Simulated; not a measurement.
**CaZn2Sb2: a trial structure relaxed**

Where does CaZn2Sb2 go from the start given, ThCr2Si2 type (I4/mmm, No. 139)?

Computed with an electronic-structure code (DFT PBE, scalar-relativistic, plane waves, PAW, unless a step's input says otherwise).

### 1 Starting point

It takes space group I4/mmm (No. 139, tetragonal). Conventional cell: a = 4.583 Å, b = 4.583 Å, c = 12.026 Å, α = 90.00°, β = 90.00°, γ = 90.00°. Ca (site symmetry 4/mmm) is surrounded by 8 Sb at 3.58 Å and 8 Zn at 3.78 Å. Around Zn (site symmetry -4m2) lie 4 Sb at 2.73 Å. Sb (site symmetry 4mm) has 4 Zn at 2.73 Å and 1 Sb at 3.03 Å as nearest neighbours.

As a file:

```
CELL_PARAMETERS angstrom
-2.29173 2.29173 6.01296
2.29173 -2.29173 6.01296
2.29173 2.29173 -6.01296
ATOMIC_POSITIONS crystal
Ca 0.00000 0.00000 0.00000
Zn 0.25000 0.75000 0.50000
Zn 0.75000 0.25000 0.50000
Sb 0.62600 0.62600 0.00000
Sb 0.37400 0.37400 0.00000
```

### 2 Quick check of gap, pressure and forces

Contents of input.yaml:

```yaml
crystal:
  lattice:
    - [-2.2917302362, 2.2917302362, 6.0129555701]
    - [2.2917302362, -2.2917302362, 6.0129555701]
    - [2.2917302362, 2.2917302362, -6.0129555701]
  atoms:
    - { symbol: Ca, position: [0.0, 0.0, 0.0] }
    - { symbol: Zn, position: [0.25, 0.75, 0.5] }
    - { symbol: Zn, position: [0.75, 0.25, 0.5] }
    - { symbol: Sb, position: [0.626, 0.626, 0.0] }
    - { symbol: Sb, position: [0.374, 0.374, 0.0] }
basis:
  ecutwfc: 420
kpoints:
  mp_grid: { grid: [6, 6, 6] }
hamiltonian:
  xc: pbe
scf:
  occupations: { method: gaussian, width: 0.1 }
  lower_state_search: "off"
output:
  forces: true
  stress: true
  eigenvalues: true
```

Run with:

```sh
> dft run input.yaml --threads 1 --pin off --max-ram 2560MiB --backend cpu --events-out ev --progress --plain --runs-dir out
```

The log of the run (excerpt; [...] marks lines left out):

```text
Warning: RAYON_NUM_THREADS=1 ignored (pool sized by the plan → 1); use --threads N
[...]
Pseudopotentials: kind: paw
Pseudopotential: Ca, paw, valence charge 10, recommended cutoff 420 eV (normal), Ca.paw
Pseudopotential: Zn, paw, valence charge 12, recommended cutoff 420 eV (normal), Zn.paw
Pseudopotential: Sb, paw, valence charge 15, recommended cutoff 420 eV (normal), Sb.paw
Functional definition: PBE
[...]
Crystal: 5 atoms, lattice volume = 126.321 Å³
Basis set: ecut = 420 eV, 2493 PW (Γ), FFT grids on a1+a3, a2+a3, a3, exchange–correlation on 64×64×96 points (8 copies of the dense FFT grid, shifted against one another)
Bands: 39, of which v1, the nominal top of the filled ones, is band 32 counted from 1 (31 counted from 0)
[...]
SCF converged after 8 iterations
Free energy (F): -21425.038807 eV
[...]
E sigma→0 (E₀):  -21425.035372 eV
Entropy (-TS):   -0.006869 eV (-1.374 meV/atom)
Fermi energy:    9.592363 eV
[...]
--- Forces (eV/Å), atoms counted from 1 ---
  atom   1  Ca    -0.00000000     0.00000000     0.00000000
  atom   2  Zn     0.00000000     0.00000000     0.00000000
  atom   3  Zn     0.00000000     0.00000000     0.00000000
  atom   4  Sb    -0.00000000     0.00000000     0.19032324
  atom   5  Sb     0.00000000     0.00000000    -0.19032324
[...]
--- Stress (GPa, compression-positive) ---
       -0.375448      -0.000000       0.000000
       -0.000000      -0.375448      -0.000000
        0.000000      -0.000000       5.001111
  P = ⅓ Tr σ = 1.4167 GPa (14.167 kbar)
--- Band table (eV; the first three rows and the last of 30) ---
[...]
```

Run time: 11 s. Hardware: 1 thread of Arm Neoverse V1, shared host; peak memory 0.43 GiB.

The probe gives pressure 1.4 GPa, largest force 0.19 eV/Å, gap on this mesh none (metal). The gap decides the next run's mesh: 12×12×12 points.

(Continued in part 2 of 2.)
